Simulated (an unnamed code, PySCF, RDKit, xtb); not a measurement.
# Si2NH3BrF: from the formula to a structure, part 2 of 2

Given the formula Si2NH3BrF and nothing else, which arrangement of the atoms is the most stable in the gas at 298.15 K, and what are its properties?

xtb, the unnamed code and PySCF; isolated molecules.

## (12) Free energies and the winner

Energies in kcal/mol from c438a; G adds the thermal terms to the CCSD(T)/def2-SVP + MP2/def2-TZVPP - MP2/def2-SVP energy. The columns left of the relaxed level are at the tight-binding geometries.

```
label          SMILES     spin  GFN2-xTB  HF/STO-3G  r2SCAN-D4/def2-SVP  PBE0-D3(BJ)/pcseg-1  HF/def2-SVP  MP2/def2-SVP  CCSD(T)/def2-SVP + MP2/def2-TZVPP - MP2/def2-SVP    G  share at equilibrium     T1
c438a  F[SiH2]N[Si]Br  singlet       0.0        0.0                 0.0                  0.0          0.0           0.0                                               0.0  0.0                88.1 %  0.012
c196c  F[SiH2]N[Si]Br  singlet      -0.6       -0.7                -2.2                 -0.1          1.0           0.7                                               0.5  1.3                 9.1 %  0.012
c305b  F[Si]N[SiH2]Br  singlet       3.4       -1.9                 2.6                  1.7          2.3           2.4                                               2.4  2.1                 2.6 %  0.012
c710a  F[Si]N[SiH2]Br  singlet       3.0       -0.5                 2.4                  3.8          4.7           4.7                                               4.2  3.6                 0.2 %  0.012
```

Lowest found: c438a, `F[SiH2]N[Si]Br`, a singlet of point group C1. Bond lengths: F2–Si4 1.629 Å, N3–Si4 1.740 Å, Br1–Si5 2.290 Å, N3–Si5 1.739 Å, Si4–H6 1.482 Å, Si4–H7 1.482 Å, N3–H8 1.021 Å. Angles: F2–Si4–N3 110.7°, Si4–N3–Si5 124.8°, Br1–Si5–N3 98.1°, F2–Si4–H6 106.5°, F2–Si4–H7 108.1°, N3–Si4–H6 110.1°, N3–Si4–H7 107.2°, Si4–N3–H8 116.8°, Si5–N3–H8 118.4°, H6–Si4–H7 114.3°.

```xyz
8

Br   -0.9543   -2.7060   -1.0312
F     2.1809    1.8758   -1.7476
N     1.3809   -0.7388   -1.2935
Si    2.6790    0.4180   -1.2197
Si    0.4632   -1.2892    0.0777
H     3.7829    0.0014   -2.1166
H     3.0669    0.5515    0.2040
H     1.1338   -1.0947   -2.2182
```

## (13) Density, orbitals and dipole (PBE0/def2-TZVPD)

input.yaml reads:

```yaml
crystal:
  periodic: [false, false, false]
  atoms:
    - symbol: Br
      position_ang: [-0.954321, -2.705998, -1.031224]
    - symbol: F
      position_ang: [2.180861, 1.875829, -1.747630]
    - symbol: N
      position_ang: [1.380923, -0.738823, -1.293528]
    - symbol: Si
      position_ang: [2.679016, 0.417974, -1.219727]
    - symbol: Si
      position_ang: [0.463163, -1.289159, 0.077690]
    - symbol: H
      position_ang: [3.782941, 0.001384, -2.116611]
    - symbol: H
      position_ang: [3.066852, 0.551525, 0.204030]
    - symbol: H
      position_ang: [1.133781, -1.094723, -2.218248]
basis:
  gaussian: {orbitals: def2-TZVPD}
hamiltonian: {xc: pbe0}
output: {forces: true, orbitals: {seedname: orbitals}}
```

On the command line:

```
$ dft run input.yaml --threads 2 --pin off --max-ram 4350MiB --events-out events.jsonl --progress --plain --runs-dir runs
```

The program printed, shortened:

```text
Warning: RAYON_NUM_THREADS=2 ignored (pool sized by the plan → 2); use --threads N
Functional definition: PBE0
  name "PBE0"
[...]
1593 factors; their error is unknown
[...]
mean field -90044.48118904 eV, -3309.0736493559 hartree, gradient 1.5e-5 eV, S^2 0.000000; 0 other end points of the search recorded, 0 dependent functions left out
[...]
reference -90044.48123773 eV, -3309.0736511450 hartree; 41, 41 occupied and 206, 206 virtual orbitals, 1593 factors
[...]
Atom 3 at     2.679016     0.417974    -1.219727 Å, force    -0.514326     0.524821    -0.304544 eV/Å
Atom 4 at     0.463163    -1.289159     0.077690 Å, force     0.121432     0.012208    -0.488589 eV/Å
Atom 5 at     3.782941     0.001384    -2.116611 Å, force    -0.060073     0.052227     0.066271 eV/Å
Atom 6 at     3.066852     0.551525     0.204030 Å, force    -0.013458     0.013422    -0.085732 eV/Å
Atom 7 at     1.133781    -1.094723    -2.218248 Å, force     0.059470     0.089971     0.273037 eV/Å
Dipole moment:     0.341492    -0.058477    -0.042210 e Å
```

Run time: 23 s. Hardware: 2 threads of Arm Neoverse N1, shared host; peak memory 0.86 GiB.

## (14) Frequencies after a tight-binding relaxation (GFN2-xTB)

start.xyz reads:

```xyz
8
c438a
Br    -0.954321    -2.705998    -1.031224
F      2.180861     1.875829    -1.747630
N      1.380923    -0.738823    -1.293528
Si     2.679016     0.417974    -1.219727
Si     0.463163    -1.289159     0.077690
H      3.782941     0.001384    -2.116611
H      3.066852     0.551525     0.204030
H      1.133781    -1.094723    -2.218248
```

On the command line:

```
$ xtb start.xyz --gfn 2 --ohess tight
```

The program printed, shortened:

```text
[...]
         ::                     SUMMARY                     ::
         :::::::::::::::::::::::::::::::::::::::::::::::::::::
         :: total energy             -16.855917016457 Eh    ::
         :: gradient norm              0.000127608538 Eh/a0 ::
         :: HOMO-LUMO gap              2.957348055371 eV    ::
         ::.................................................::
         :: SCC energy               -16.941628045782 Eh    ::
         :: -> isotropic ES            0.050656878694 Eh    ::
         :: -> anisotropic ES         -0.002467894685 Eh    ::
         :: -> anisotropic XC         -0.012755475489 Eh    ::
         :: -> dispersion             -0.006432472421 Eh    ::
         :: repulsion energy           0.085711029325 Eh    ::
         :: add. restraining           0.000000000000 Eh    ::
         :: total charge              -0.000000000000 e     ::
         :::::::::::::::::::::::::::::::::::::::::::::::::::::
[...]
          | TOTAL ENERGY              -16.855917016459 Eh   |
          | TOTAL ENTHALPY            -16.811024590253 Eh   |
          | TOTAL FREE ENERGY         -16.853958835437 Eh   |
          | GRADIENT NORM               0.000127787679 Eh/α |
[...]
```

## (15) Electronic excitations (TD-B3LYP/def2-SVPD)

An in-house driver calls PySCF's response routines at TD-B3LYP/def2-SVPD; it has no typed input.

The program printed:

```text
coarse grid: 37992 points
cycle   1  E = -3309.0553013313  dE = -8.006e-01  |g| = 6.702e-01  |ddm| = 3.594e+00
cycle   2  E = -3308.8759986329  dE =  1.793e-01  |g| = 1.162e+00  |ddm| = 1.695e+00
cycle   3  E = -3309.1452204354  dE = -2.692e-01  |g| = 8.164e-02  |ddm| = 1.035e+00
cycle   4  E = -3309.1466635191  dE = -1.443e-03  |g| = 4.545e-02  |ddm| = 1.720e-01
cycle   5  E = -3309.1472020482  dE = -5.385e-04  |g| = 1.385e-02  |ddm| = 6.053e-02
cycle   6  E = -3309.1472335823  dE = -3.153e-05  |g| = 4.545e-03  |ddm| = 1.561e-02
cycle   7  E = -3309.1472376970  dE = -4.115e-06  |g| = 7.877e-04  |ddm| = 5.173e-03
final grid: 75640 points
cycle   8  E = -3309.1473119571  dE =  9.870e-08  |g| = 1.148e-03  |ddm| = 3.504e-03
cycle   9  E = -3309.1473115936  dE =  3.635e-07  |g| = 1.734e-03  |ddm| = 3.228e-03
cycle  10  E = -3309.1473122597  dE = -6.661e-07  |g| = 8.742e-05  |ddm| = 1.874e-03
cycle  11  E = -3309.1473122612  dE = -1.513e-09  |g| = 1.878e-05  |ddm| = 1.021e-04
cycle  12  E = -3309.1473122613  dE = -7.822e-11  |g| = 3.669e-06  |ddm| = 2.398e-05
converged SCF energy = -3309.1473122613

Static polarisability (au): isotropic 87.457, principal 66.858 79.435 116.078

Singlet excitations
state   eV       nm        f      main configurations
  1   4.1258    300.5   0.02294   H->L 0.96
  2   4.9662    249.7   0.00866   H-2->L 0.97
  3   5.1188    242.2   0.02963   H-1->L 0.89, H->L+1 0.09
  4   5.9850    207.2   0.30560   H->L+1 0.82
  5   6.2551    198.2   0.01707   H-3->L 0.77, H->L+3 0.11, H->L+2 0.09
  6   6.4515    192.2   0.00689   H-1->L+1 0.93
  7   6.4777    191.4   0.01881   H->L+2 0.77, H->L+3 0.12
  8   6.5648    188.9   0.01051   H-4->L 0.75, H->L+3 0.19

Triplet excitations (Tamm-Dancoff, eV): 2.7603 4.4634 4.6279
```

The roots found:

```
excited state  energy (eV)  strength
            1        4.126    0.0229
            2        4.966    0.0087
            3        5.119    0.0296
            4        5.985    0.3056
            5        6.255    0.0171
            6        6.452    0.0069
            7        6.478    0.0188
            8        6.565    0.0105
```

## (16) NMR shieldings (GIAO PBE0/pcSseg-1)

An in-house driver calls PySCF's response routines at GIAO PBE0/pcSseg-1; it has no typed input.

The program printed:

```text
coarse grid: 37992 points
cycle   1  E = -3308.5804128381  dE = -9.376e-01  |g| = 9.146e-01  |ddm| = 2.754e+00
cycle   2  E = -3308.4841417475  dE =  9.627e-02  |g| = 1.034e+00  |ddm| = 1.188e+00
cycle   3  E = -3308.6562012821  dE = -1.721e-01  |g| = 2.424e-01  |ddm| = 8.541e-01
cycle   4  E = -3308.6656655834  dE = -9.464e-03  |g| = 4.388e-02  |ddm| = 1.721e-01
cycle   5  E = -3308.6659264953  dE = -2.609e-04  |g| = 2.820e-02  |ddm| = 5.379e-02
cycle   6  E = -3308.6660823534  dE = -1.559e-04  |g| = 2.163e-03  |ddm| = 1.919e-02
cycle   7  E = -3308.6660830684  dE = -7.150e-07  |g| = 1.228e-03  |ddm| = 3.484e-03
final grid: 75640 points
cycle   8  E = -3308.6661304777  dE =  2.327e-07  |g| = 1.642e-03  |ddm| = 3.067e-03
cycle   9  E = -3308.6661299360  dE =  5.417e-07  |g| = 2.295e-03  |ddm| = 3.945e-03
cycle  10  E = -3308.6661311557  dE = -1.220e-06  |g| = 1.811e-04  |ddm| = 2.181e-03
cycle  11  E = -3308.6661311637  dE = -7.939e-09  |g| = 3.445e-05  |ddm| = 1.679e-04
cycle  12  E = -3308.6661311639  dE = -1.978e-10  |g| = 2.916e-06  |ddm| = 2.745e-05
converged SCF energy = -3308.6661311639

GIAO shielding tensors (ppm)
atom      isotropic    diamagn.    paramagn.     s11        s22        s33       span
  0 Br    1869.308    3126.835   -1257.528    818.238   2105.240   2684.445   1866.207
  1 F      341.332     469.756    -128.425    267.739    352.844    403.411    135.672
  2 N       72.882     328.102    -255.220    -97.190    128.310    187.525    284.715
  3 Si     373.910     876.840    -502.930    347.467    361.913    412.351     64.884
  4 Si     105.762     876.968    -771.206   -253.379    277.155    293.510    546.889
  5 H       26.106      25.682       0.423     22.605     24.453     31.258      8.653
  6 H       26.237      28.179      -1.941     22.979     25.121     30.612      7.632
  7 H       24.558      31.284      -6.726     20.238     24.197     29.239      9.001
```

Isotropic shieldings, averaged over atoms that the bond graph makes equivalent (absolute, not shifts; non-relativistic, which misses 10 ppm and more beside bromine and heavier atoms):

```csv
atoms,shielding (ppm)
Br1,1869.3
F2,341.3
N3,72.9
Si4,373.9
Si5,105.8
"H6, H7",26.17
H8,24.56
```

## (17) The cation at the same geometry (PBE0/def2-TZVPD)

input.yaml reads:

```yaml
crystal:
  periodic: [false, false, false]
  atoms:
    - {symbol: Br, position_ang: [-0.954321, -2.705998, -1.031224]}
    - {symbol: F, position_ang: [2.180861, 1.875829, -1.747630]}
    - {symbol: N, position_ang: [1.380923, -0.738823, -1.293528]}
    - {symbol: Si, position_ang: [2.679016, 0.417974, -1.219727]}
    - {symbol: Si, position_ang: [0.463163, -1.289159, 0.077690]}
    - {symbol: H, position_ang: [3.782941, 0.001384, -2.116611]}
    - {symbol: H, position_ang: [3.066852, 0.551525, 0.204030]}
    - {symbol: H, position_ang: [1.133781, -1.094723, -2.218248]}
basis:
  gaussian:
    orbitals: def2-TZVPD
total_charge: 1
magnetization:
  spin_polarized: true
  initial_magnetization: 1
hamiltonian:
  xc: pbe0
```

On the command line:

```
$ dft run input.yaml --threads 2 --pin off --max-ram 4350MiB --events-out events.jsonl --progress --plain --runs-dir runs
```

The program printed, shortened:

```text
Warning: RAYON_NUM_THREADS=2 ignored (pool sized by the plan → 2); use --threads N
[... 2 set-up lines as earlier in the session ...]
[...]
1593 factors; their error is unknown
[...]
mean field -90035.06135662 eV, -3308.7274768994 hartree, gradient 2.4e-5 eV, S^2 0.760233; 2 other end points of the search recorded, 0 dependent functions left out
reference -90035.06139893 eV, -3308.7274784543 hartree; 41, 40 occupied and 206, 207 virtual orbitals, 1593 factors
Total energy: -90035.06139893 eV, -3308.7274784543 hartree
```

Run time: 45 s. Hardware: 2 threads of Arm Neoverse N1, shared host; peak memory 1.1 GiB.

Difference from the parent: 9.42 eV.

## (18) The anion at the same geometry (PBE0/def2-TZVPD)

input.yaml reads:

```yaml
basis:
  gaussian: {orbitals: def2-TZVPD}
crystal:
  periodic: [false, false, false]
  atoms:
    - {symbol: Br, position_ang: [-0.954321, -2.705998, -1.031224]}
    - {symbol: F, position_ang: [2.180861, 1.875829, -1.747630]}
    - {symbol: "N", position_ang: [1.380923, -0.738823, -1.293528]}
    - {symbol: Si, position_ang: [2.679016, 0.417974, -1.219727]}
    - {symbol: Si, position_ang: [0.463163, -1.289159, 0.077690]}
    - {symbol: H, position_ang: [3.782941, 0.001384, -2.116611]}
    - {symbol: H, position_ang: [3.066852, 0.551525, 0.204030]}
    - {symbol: H, position_ang: [1.133781, -1.094723, -2.218248]}
total_charge: -1
magnetization: {spin_polarized: true, initial_magnetization: 1}
hamiltonian: {xc: pbe0}
scf: {lower_state_search: "off"}
```

On the command line:

```
$ dft run input.yaml --threads 2 --pin off --max-ram 4350MiB --events-out events.jsonl --progress --plain --runs-dir runs
```

The program printed, shortened:

```text
Warning: RAYON_NUM_THREADS=2 ignored (pool sized by the plan → 2); use --threads N
[... 2 set-up lines as earlier in the session ...]
[...]
1593 factors; their error is unknown
[...]
mean field -90045.05466980 eV, -3309.0947243849 hartree, gradient 7.0e-6 eV, S^2 0.760336; 0 other end points of the search recorded, 0 dependent functions left out
reference -90045.05472135 eV, -3309.0947262793 hartree; 42, 41 occupied and 205, 206 virtual orbitals, 1593 factors
Total energy: -90045.05472135 eV, -3309.0947262793 hartree
Checks for a lower state left out: stability, starts, cluster_reference, orbital_swaps, neighbouring_geometries, increment
```

Run time: 24 s. Hardware: 2 threads of Arm Neoverse N1, shared host; peak memory 1 GiB.

Parent less the species with the added electron: 0.57 eV.

## (19) The triplet at the same geometry (PBE0/def2-TZVPD)

input.yaml reads:

```yaml
crystal:
  periodic: [false, false, false]
  atoms:
    - {symbol: Br, position_ang: [-0.954321, -2.705998, -1.031224]}
    - {symbol: F, position_ang: [2.180861, 1.875829, -1.747630]}
    - {symbol: N, position_ang: [1.380923, -0.738823, -1.293528]}
    - {symbol: Si, position_ang: [2.679016, 0.417974, -1.219727]}
    - {symbol: Si, position_ang: [0.463163, -1.289159, 0.077690]}
    - {symbol: H, position_ang: [3.782941, 0.001384, -2.116611]}
    - {symbol: H, position_ang: [3.066852, 0.551525, 0.204030]}
    - {symbol: H, position_ang: [1.133781, -1.094723, -2.218248]}
basis:
  gaussian:
    orbitals: def2-TZVPD
hamiltonian:
  xc: {name: PBE0}
magnetization:
  spin_polarized: true
  initial_magnetization: 2
```

On the command line:

```
$ dft run input.yaml --threads 2 --pin off --max-ram 4350MiB --events-out events.jsonl --progress --plain --runs-dir runs
```

The program printed, shortened:

```text
Warning: RAYON_NUM_THREADS=2 ignored (pool sized by the plan → 2); use --threads N
[... 2 set-up lines as earlier in the session ...]
[...]
1593 factors; their error is unknown
[...]
mean field -90041.84584590 eV, -3308.9768022815 hartree, gradient 6.4e-5 eV, S^2 2.003695; 0 other end points of the search recorded, 0 dependent functions left out
reference -90041.84589283 eV, -3308.9768040065 hartree; 42, 40 occupied and 205, 207 virtual orbitals, 1593 factors
Total energy: -90041.84589283 eV, -3308.9768040065 hartree
```

Run time: 33 s. Hardware: 2 threads of Arm Neoverse N1, shared host; peak memory 1.2 GiB.

It lies 2.64 eV above the singlet.

## (20) What came out

What follows sums up all 2 parts.

| quantity | value |
| --- | --- |
| lowest structure found | F[SiH2]N[Si]Br, singlet, C1 |
| next finalist | F[SiH2]N[Si]Br, singlet, 1.3 kcal/mol higher in G |
| share at equilibrium, among the finalists | 88.1 % |
| funnel | 106 starts, 67 minima at GFN2-xTB, 19 screening runs, 6 relaxed, 4 ranked |
| harmonic wavenumbers, lowest and highest (PBE0-D3(BJ)/pcseg-1) | 63 and 3538 cm⁻¹ |
| rotational constants, same geometry | 0.2406, 0.02032, 0.01976 cm⁻¹ |
| dipole moment (PBE0/def2-TZVPD) | 1.68 D |
| HOMO energy (PBE0/def2-TZVPD) | -7.45 eV |
| LUMO energy (PBE0/def2-TZVPD) | -2.25 eV |
| HOMO–LUMO gap (PBE0/def2-TZVPD) | 5.20 eV |
| lowest excitation (TD-B3LYP/def2-SVPD) | 4.13 eV (f = 0.023) |
| strongest of the states computed, same level | 5.99 eV (f = 0.306) |
| lowest triplet excitation, same level, Tamm-Dancoff | 2.76 eV |
| vertical ionisation energy | 9.42 eV |
| vertical electron affinity | 0.57 eV |
| vertical triplet less singlet | +2.64 eV |

In words: `F[SiH2]N[Si]Br` comes out lowest. The next finalist is drawn with the same bonds. At 1.3 kcal/mol the two aren't resolved. r2SCAN-D4/def2-SVP, PBE0-D3(BJ)/pcseg-1, HF/def2-SVP and MP2/def2-SVP already put its bonding pattern lowest among the structures in one piece; GFN2-xTB favours the singlet F[Si@H](Br)N=[SiH2] (c472b, not a finalist); HF/STO-3G favours the singlet F[Si]N[SiH2]Br. One minimum inside the window was never screened. Lowest found is not proven lowest: the search is finite, and each finalist counts with one conformer. Patterns outside the rules of the enumeration were met only by chance.
